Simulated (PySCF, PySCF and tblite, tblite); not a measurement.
# C₆H₈FNO: a path driven as rotation about a bond, and NMR exchange

Aim: the barrier and rate of rotation about a bond in C₆H₈FNO (`Cc1c(N)coc1CF`), and what it does to NMR lines.

Computed with tblite 0.8.0 (tight binding) and PySCF 2.14.0 (DFT, with response routines of our own); each step states its level. Atoms count from 0 throughout.

## (1) The molecule as given

17 atoms, charge 0, multiplicity 1; geometry from: force field or distance geometry start.

Bonds of the start (Å): C0–C1 1.47, C0–H10 1.09, C0–H11 1.11, C0–H9 1.09, C1–C2 1.42, C1–C6 1.40, C2–C4 1.37, C2–N3 1.35, C4–H14 1.07, C4–O5 1.35, C6–C7 1.48, C7–F8 1.36, C7–H15 1.09, C7–H16 1.09, N3–H12 1.03, N3–H13 1.01, O5–C6 1.37.

## (2) GFN2-xTB relaxation, start minimum

Job settings and geometry (Å):

```
{"job": {"xc": "GFN2-xTB", "basis": "xTB", "kind": "relax"}, "charge": 0, "multiplicity": 1}
C     -0.353700     0.876800    -1.528100
C     -0.183100     0.158600    -0.255600
C     -1.153700    -0.464700     0.571400
N     -2.485500    -0.508300     0.326600
C     -0.518400    -0.997600     1.661600
O      0.812200    -0.764900     1.563600
C      1.025700    -0.067100     0.405200
C      2.437900     0.294500     0.122700
F      2.601000     0.648500    -1.184600
H      0.242800     1.787900    -1.546000
H     -0.070100     0.242200    -2.369800
H     -1.407900     1.176200    -1.673400
H     -3.091200    -1.134600     0.879600
H     -2.862100    -0.283400    -0.579000
H     -0.843300    -1.533700     2.530000
H      2.743400     1.134600     0.751600
H      3.099100    -0.552800     0.314300
```

Started as:

```bash
$ OMP_NUM_THREADS=1 python ens_run.py task.json out
```

The driver reads the study from task.json and runs its stages one after another.

The log of the run:

```text
step      E/eV     max force
  0    -779.06927    2.107
  1    -779.14958    1.026
  2    -779.16834    0.441
  3    -779.17606    0.419
  4    -779.19062    0.267
  5    -779.19535    0.273
  6    -779.20452    0.229
  7    -779.20917    0.256
  8    -779.21174    0.099
  9    -779.21274    0.083
 10    -779.21373    0.098
 11    -779.21473    0.091
 12    -779.21548    0.078
 13    -779.21616    0.073
 14    -779.21680    0.078
 15    -779.21734    0.065
 16    -779.21776    0.060
 17    -779.21812    0.046
 18    -779.21846    0.048
 19    -779.21876    0.053
 20    -779.21902    0.050
 21    -779.21931    0.047
 22    -779.21974    0.070
 23    -779.22026    0.075
 24    -779.22071    0.064
 25    -779.22108    0.071
 26    -779.22148    0.069
 27    -779.22198    0.089
 28    -779.22247    0.083
 29    -779.22282    0.047
 30    -779.22310    0.050
 31    -779.22343    0.059
 32    -779.22388    0.077
 33    -779.22447    0.081
 34    -779.22518    0.069
 35    -779.22599    0.088
 36    -779.22694    0.120
 37    -779.22800    0.105
 38    -779.22916    0.094
 39    -779.23059    0.112
 40    -779.23256    0.157
 41    -779.23380    0.172
 42    -779.23560    0.180
 43    -779.23723    0.089
 44    -779.23843    0.111
 45    -779.23943    0.113
 46    -779.24126    0.142
 47    -779.24278    0.109
 48    -779.24301    0.145
 49    -779.24416    0.088
 50    -779.24471    0.065
 51    -779.24664    0.070
 52    -779.24802    0.070
 53    -779.24985    0.102
 54    -779.25175    0.115
 55    -779.24793    0.360
 56    -779.25455    0.098
 57    -779.25626    0.091
 58    -779.24267    0.627
 59    -779.26171    0.099
 60    -779.26381    0.084
 61    -779.26423    0.255
 62    -779.26671    0.082
 63    -779.26736    0.081
 64    -779.26859    0.094
 65    -779.26923    0.063
 66    -779.27003    0.044
 67    -779.27032    0.044
 68    -779.27103    0.046
 69    -779.27151    0.049
 70    -779.27205    0.044
 71    -779.27247    0.044
 72    -779.27278    0.037
 73    -779.27300    0.029
 74    -779.27317    0.034
 75    -779.27335    0.037
 76    -779.27356    0.034
 77    -779.27374    0.035
 78    -779.27386    0.020
 79    -779.27393    0.022
 80    -779.27399    0.026
 81    -779.27408    0.022
 82    -779.27420    0.024
 83    -779.27429    0.017
 84    -779.27433    0.015
 85    -779.27436    0.012
 86    -779.27440    0.011
 87    -779.27443    0.011
 88    -779.27444    0.011
 89    -779.27446    0.012
 90    -779.27449    0.013
 91    -779.27453    0.017
 92    -779.27458    0.020
 93    -779.27463    0.017
 94    -779.27467    0.014
 95    -779.27471    0.015
 96    -779.27474    0.013
 97    -779.27477    0.011
 98    -779.27479    0.009
 99    -779.27480    0.010
100    -779.27481    0.010
101    -779.27482    0.007
102    -779.27483    0.005
103    -779.27483    0.004
104    -779.27484    0.005
105    -779.27484    0.005
106    -779.27485    0.006
107    -779.27485    0.005
108    -779.27486    0.007
109    -779.27487    0.010
110    -779.27489    0.011
111    -779.27492    0.012
112    -779.27495    0.010
113    -779.27496    0.009
114    -779.27498    0.007
115    -779.27499    0.006
116    -779.27499    0.008
117    -779.27500    0.009
118    -779.27501    0.007
119    -779.27501    0.008
120    -779.27502    0.006
121    -779.27503    0.007
122    -779.27505    0.009
123    -779.27507    0.010
124    -779.27509    0.011
125    -779.27512    0.015
126    -779.27517    0.018
127    -779.27522    0.018
128    -779.27526    0.014
129    -779.27529    0.013
130    -779.27531    0.014
131    -779.27533    0.015
132    -779.27536    0.014
133    -779.27537    0.008
134    -779.27538    0.006
135    -779.27538    0.006
136    -779.27539    0.004
137    -779.27539    0.003
138    -779.27539    0.003
139    -779.27539    0.003
```

Hardware: 1 thread of Arm Neoverse V1, shared host.

Relaxing gained 0.206 eV and moved the atoms by 0.47 Å on average (rms).

## (3) Relaxed scan, rotation

Job settings and geometry (Å):

```
{"job": {"xc": "GFN2-xTB", "basis": "xTB", "coordinate": [["t", [1, 2, 3, 12], 0.25], ["t", [1, 2, 3, 13], 0.25], ["t", [4, 2, 3, 12], 0.25], ["t", [4, 2, 3, 13], 0.25]], "kind": "drive"}, "charge": 0, "multiplicity": 1}
C     -0.391659     0.988395    -1.428054
C     -0.158427     0.174922    -0.203363
C     -1.156362    -0.523077     0.546478
N     -2.520818    -0.480251     0.303907
C     -0.495085    -1.134364     1.573402
O      0.830326    -0.867178     1.512371
C      1.024467    -0.074474     0.435565
C      2.413773     0.369368     0.138260
F      2.857799    -0.137837    -1.068211
H      0.542011     1.411100    -1.786909
H     -0.813599     0.370412    -2.221100
H     -1.092446     1.795480    -1.216940
H     -3.036828    -1.233325     0.733638
H     -2.752770    -0.359781    -0.671224
H     -0.836985    -1.747571     2.381831
H      2.484384     1.459621     0.050627
H      3.095219     0.000590     0.909814
```

The log of the run:

```text
point  coordinate     E/eV
  0     19.100     -779.25897
  1     33.900     -779.21544
  2     48.800     -779.15235
  3     63.800     -779.08616
  4     79.100     -779.04050
  5     94.400     -779.02867
  6    109.800     -779.05718
  7    124.900     -779.11526
  8    139.900     -779.17944
  9    154.700     -779.23370
 10    169.500     -779.26124
 11    184.200     -779.25982
```

The highest point is number 5, 5.3 kcal/mol above the first.

## (4) Nudged elastic band, leg 1

Changed since step 3:

```diff
@@ -1,2 +1,2 @@
-{"job": {"xc": "GFN2-xTB", "basis": "xTB", "coordinate": [["t", [1, 2, 3, 12], 0.25], ["t", [1, 2, 3, 13], 0.25], ["t", [4, 2, 3, 12], 0.25], ["t", [4, 2, 3, 13], 0.25]], "kind": "drive"}, "charge": 0, "multiplicity": 1}
+{"job": {"xc": "GFN2-xTB", "basis": "xTB", "kind": "neb"}, "charge": 0, "multiplicity": 1}
 C     -0.391659     0.988395    -1.428054
```

The log of the run:

```text
image   E - E0 / eV
  0       0.0000
  1       0.0614
  2       0.1952
  3       0.2460
  4       0.1575
  5       0.0420
  6       0.0090
```

The highest point is number 3, 5.7 kcal/mol above the first.

## (5) Saddle search, leg 1

Job settings and geometry (Å):

```
{"job": {"xc": "GFN2-xTB", "basis": "xTB", "kind": "saddle"}, "charge": 0, "multiplicity": 1}
C     -0.367306     1.092124    -1.413371
C     -0.143097     0.212844    -0.237015
C     -1.145735    -0.553191     0.433702
N     -2.508933    -0.565213     0.052763
C     -0.501361    -1.228986     1.431464
O      0.812044    -0.946045     1.423102
C      1.025766    -0.068936     0.410993
C      2.423386     0.379111     0.168705
F      2.912029    -0.121925    -1.022945
H      0.558395     1.563624    -1.729674
H     -0.761368     0.499519    -2.236302
H     -1.103549     1.856644    -1.174091
H     -3.095073    -0.159049     0.774610
H     -2.826267    -1.514690    -0.111015
H     -0.847469    -1.915861     2.179594
H      2.493591     1.469111     0.088350
H      3.074946     0.000919     0.961131
```

The log of the run:

```text
step      E/eV     max force
  0    -779.02936   0.0479
  1    -779.02832   0.1415
  2    -779.02894   0.0356
  3    -779.02866   0.0619
  4    -779.02884   0.0247
  5    -779.02887   0.0355
  6    -779.02914   0.0976
  7    -779.02910   0.0179
  8    -779.02942   0.0453
  9    -779.02924   0.0099
 10    -779.02947   0.0086
 11    -779.02984   0.0194
 12    -779.03023   0.0397
 13    -779.03070   0.0448
 14    -779.03124   0.0450
 15    -779.03197   0.0670
 16    -779.03299   0.0441
 17    -779.03364   0.1336
 18    -779.03357   0.0197
 19    -779.03427   0.0414
 20    -779.03495   0.0574
 21    -779.03578   0.0352
 22    -779.03665   0.0822
 23    -779.03624   0.0184
 24    -779.03681   0.0266
 25    -779.03739   0.0380
 26    -779.03802   0.0278
 27    -779.03870   0.0564
 28    -779.03836   0.0154
 29    -779.03875   0.0188
 30    -779.03914   0.0225
 31    -779.03952   0.0151
 32    -779.04007   0.0304
 33    -779.04052   0.0417
 34    -779.04099   0.0469
 35    -779.04146   0.0436
 36    -779.04197   0.0444
 37    -779.04231   0.0476
 38    -779.04253   0.0182
 39    -779.04190   0.1399
 40    -779.04265   0.0227
 41    -779.04279   0.0051
 42    -779.04280   0.0358
 43    -779.04282   0.0045
 44    -779.04285   0.0119
 45    -779.04286   0.0022
lowest wavenumbers (cm-1): -289.1 43.0 77.9 108.2 196.0 229.6
```

Point group C1; 1 imaginary mode, 289i cm⁻¹, carried by H12, H13. Steps downhill from it reached both ends.

## (6) Saddle search, other pyramid

Job settings and geometry (Å):

```
{"job": {"xc": "GFN2-xTB", "basis": "xTB", "kind": "saddle"}, "charge": 0, "multiplicity": 1}
C     -0.359077     1.083158    -1.419044
C     -0.144151     0.192589    -0.248667
C     -1.139369    -0.602094     0.396241
N     -2.497771    -0.643195    -0.004907
C     -0.500786    -1.255300     1.413004
O      0.802132    -0.929956     1.441431
C      1.015954    -0.048826     0.434256
C      2.394736     0.470557     0.230516
F      2.958895    -0.047260    -0.920321
H      0.306509     0.807680    -2.234726
H     -1.390628     0.991563    -1.746577
H     -0.159178     2.120701    -1.153714
H     -2.582158    -0.973731    -0.960860
H     -2.914203     0.281359     0.039626
H     -0.849673    -1.948213     2.154238
H      2.398990     1.558667     0.103527
H      3.040329     0.172158     1.061309
```

The log of the run:

```text
step      E/eV     max force
  0    -778.99448   0.4891
  1    -779.02738   0.1228
  2    -779.02871   0.2656
  3    -779.03126   0.0430
  4    -779.03209   0.0839
  5    -779.03202   0.0121
  6    -779.03235   0.0132
  7    -779.03263   0.0329
  8    -779.03248   0.0052
  9    -779.03266   0.0094
 10    -779.03284   0.0112
 11    -779.03303   0.0075
 12    -779.03328   0.0166
 13    -779.03355   0.0206
 14    -779.03382   0.0208
 15    -779.03410   0.0205
 16    -779.03449   0.0207
 17    -779.03484   0.0377
 18    -779.03520   0.0413
 19    -779.03557   0.0423
 20    -779.03592   0.0424
 21    -779.03637   0.0451
 22    -779.03667   0.0687
 23    -779.03700   0.0181
 24    -779.03659   0.1404
 25    -779.03720   0.0142
 26    -779.03745   0.0182
 27    -779.03757   0.0458
 28    -779.03755   0.0068
 29    -779.03765   0.0127
 30    -779.03773   0.0152
 31    -779.03782   0.0091
 32    -779.03788   0.0233
 33    -779.03794   0.0159
 34    -779.03797   0.0087
 35    -779.03799   0.0078
 36    -779.03800   0.0035
lowest wavenumbers (cm-1): -250.5 43.2 58.8 108.5 197.1 231.4
```

Hardware: 1 thread of Arm Neoverse V1, shared host.

Point group C1; 1 imaginary mode, 250i cm⁻¹, carried by H13, H12. Steps downhill from it reached both ends.

## (7) Shieldings, start: PBE0/pcSseg-1

Job settings and geometry (Å):

```
{"job": {"kind": "nmr", "xc": "PBE0", "basis": "pcSseg-1", "pop": false}, "charge": 0, "multiplicity": 1}
C     -0.391659     0.988395    -1.428054
C     -0.158427     0.174922    -0.203363
C     -1.156362    -0.523077     0.546478
N     -2.520818    -0.480251     0.303907
C     -0.495085    -1.134364     1.573402
O      0.830326    -0.867178     1.512371
C      1.024467    -0.074474     0.435565
C      2.413773     0.369368     0.138260
F      2.857799    -0.137837    -1.068211
H      0.542011     1.411100    -1.786909
H     -0.813599     0.370412    -2.221100
H     -1.092446     1.795480    -1.216940
H     -3.036828    -1.233325     0.733638
H     -2.752770    -0.359781    -0.671224
H     -0.836985    -1.747571     2.381831
H      2.484384     1.459621     0.050627
H      3.095219     0.000590     0.909814
```

The log of the run:

```text
coarse grid: 14712 points
cycle   1  E = -462.5382455959  dE =  1.616e+00  |g| = 6.364e-01  |ddm| = 4.006e+00
cycle   2  E = -462.4944988731  dE =  4.375e-02  |g| = 8.524e-01  |ddm| = 1.204e+00
cycle   3  E = -462.6133077165  dE = -1.188e-01  |g| = 9.759e-02  |ddm| = 6.888e-01
cycle   4  E = -462.6147653486  dE = -1.458e-03  |g| = 4.800e-02  |ddm| = 1.177e-01
cycle   5  E = -462.6152200348  dE = -4.547e-04  |g| = 1.724e-02  |ddm| = 5.531e-02
cycle   6  E = -462.6152847974  dE = -6.476e-05  |g| = 4.590e-03  |ddm| = 1.961e-02
cycle   7  E = -462.6152889825  dE = -4.185e-06  |g| = 1.527e-03  |ddm| = 4.831e-03
final grid: 144032 points
cycle   8  E = -462.6823701183  dE = -3.724e-05  |g| = 1.175e-02  |ddm| = 3.824e-02
cycle   9  E = -462.6823307593  dE =  3.936e-05  |g| = 1.867e-02  |ddm| = 2.167e-02
cycle  10  E = -462.6823961210  dE = -6.536e-05  |g| = 2.663e-03  |ddm| = 1.449e-02
cycle  11  E = -462.6823977271  dE = -1.606e-06  |g| = 4.304e-04  |ddm| = 2.560e-03
cycle  12  E = -462.6823977583  dE = -3.117e-08  |g| = 1.798e-04  |ddm| = 5.005e-04
cycle  13  E = -462.6823977650  dE = -6.658e-09  |g| = 4.422e-05  |ddm| = 1.924e-04
cycle  14  E = -462.6823977654  dE = -4.092e-10  |g| = 1.611e-05  |ddm| = 5.210e-05
converged SCF energy = -462.6823977654

GIAO shielding tensors (ppm)
atom      isotropic    diamagn.    paramagn.     s11        s22        s33       span
  0 C      177.889     245.667     -67.777    165.028    180.624    188.017     22.989
  1 C       66.947     263.237    -196.291     -4.917     53.733    152.024    156.941
  2 C       44.411     256.056    -211.645    -27.839     30.325    130.749    158.588
  3 N      218.905     317.058     -98.153    197.968    209.236    249.512     51.544
  4 C       59.364     252.241    -192.876      3.441     68.336    106.315    102.875
  5 O       62.391     400.274    -337.883    -50.368      3.185    234.355    284.722
  6 C       34.716     260.951    -226.235    -28.623     36.233     96.539    125.162
  7 C      107.189     237.495    -130.306     75.396     88.248    157.924     82.528
  8 F      407.407     473.460     -66.053    355.367    398.285    468.570    113.203
  9 H       29.092      29.817      -0.725     23.456     29.155     34.664     11.208
 10 H       29.732      29.511       0.221     25.298     27.588     36.309     11.011
 11 H       29.688      29.272       0.415     24.983     27.582     36.497     11.514
 12 H       28.896      30.532      -1.637     21.205     27.364     38.118     16.913
 13 H       29.005      32.812      -3.807     21.135     29.061     36.820     15.685
 14 H       24.665      31.823      -7.158     21.671     25.711     26.614      4.943
 15 H       25.984      27.986      -2.002     22.855     26.057     29.041      6.185
 16 H       26.201      26.314      -0.112     21.657     26.889     30.058      8.401
```

It took 27 s on 1 thread of Arm Neoverse V1, shared host; peak memory 0.79 GiB.

In short: HOMO -5.83 eV, LUMO 0.22 eV; dipole 2.25 D.

(Continued in part 2 of 3.)
